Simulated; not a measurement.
# MnTl2SnTe4: the cost of one run

Program: an electronic-structure code. Level of theory: DFT PBE+D3(BJ), scalar-relativistic, plane waves, PAW. These are calculated values, not measurements.

**1. The starting structure**

The structure is tetragonal, space group I-42m (No. 121). The conventional cell has a = 8.450 Å, b = 8.450 Å, c = 7.108 Å, α = 90.00°, β = 90.00°, γ = 90.00°. Mn (site symmetry -42m) has 4 Te at 2.80 Å as nearest neighbours. Tl (site symmetry 222) has 2 Tl at 3.55 Å and 8 Te at 3.57 to 3.59 Å as nearest neighbours. Sn (site symmetry -42m) has 4 Te at 2.77 Å as nearest neighbours. Te (site symmetry m) has 1 Sn at 2.77 Å and 1 Mn at 2.80 Å and 4 Tl at 3.57 to 3.59 Å as nearest neighbours.

Structure file:

```xyz
8
Lattice="-4.2252 4.2252 3.5539 4.2252 -4.2252 3.5539 4.2252 4.2252 -3.5539" Properties=species:S:1:pos:R:3 pbc="T T T"
Mn    0.0000    0.0000    3.5539
Tl    0.0000    4.2252    0.0000
Tl    4.2252    0.0000    0.0000
Sn    0.0000    0.0000    0.0000
Te    1.5160    1.5160    1.7542
Te    1.5160   -1.5160    5.3536
Te    2.7092    2.7092   -1.7997
Te   -1.5160    1.5160    5.3536
```

The structure comes from the Crystallography Open Database.

(A quick probe on a coarse mesh, which set the mesh and smearing, is not shown.)

**3. Full relaxation**

input.yaml

```yaml
crystal:
  lattice:
    - [-4.22515, 4.22515, 3.5539]
    - [4.22515, -4.22515, 3.5539]
    - [4.22515, 4.22515, -3.5539]
  atoms:
    - { symbol: Mn, position: [0.5, 0.5, 0.0], spin: 4.7 }
    - { symbol: Tl, position: [0.5, 0.0, 0.5] }
    - { symbol: Tl, position: [0.0, 0.5, 0.5] }
    - { symbol: Sn, position: [0.0, 0.0, 0.0] }
    - { symbol: Te, position: [0.4262, 0.4262, 0.3588] }
    - { symbol: Te, position: [0.5738, 0.9326, 0.0] }
    - { symbol: Te, position: [0.0674, 0.0674, 0.6412] }
    - { symbol: Te, position: [0.9326, 0.5738, 0.0] }
basis:
  ecutwfc: 420
kpoints:
  mp_grid: { grid: [6, 6, 6] }
hamiltonian:
  xc: pbe
  dispersion: d3bj
scf:
  occupations: { method: gaussian, width: 0.02 }
output:
  forces: true
  stress: true
  eigenvalues: true
  populations: true
magnetization:
  spin_polarized: true
relax:
  adjacent_minimum: "off"
  f_tol: 0.02
  max_steps: 70
  cell: { stress_tol: 0.1 }
```

Started as:

```bash
$ dft run input.yaml --threads 2 --pin off --max-ram 5120MiB --backend cpu --events-out ev --progress --plain --runs-dir out
```

Q: Estimate wall time and peak memory on 2 threads of Intel Xeon at 2.50GHz (Skylake/Cascade Lake), shared host.

About 11 min, with a peak of 1.2 GiB.
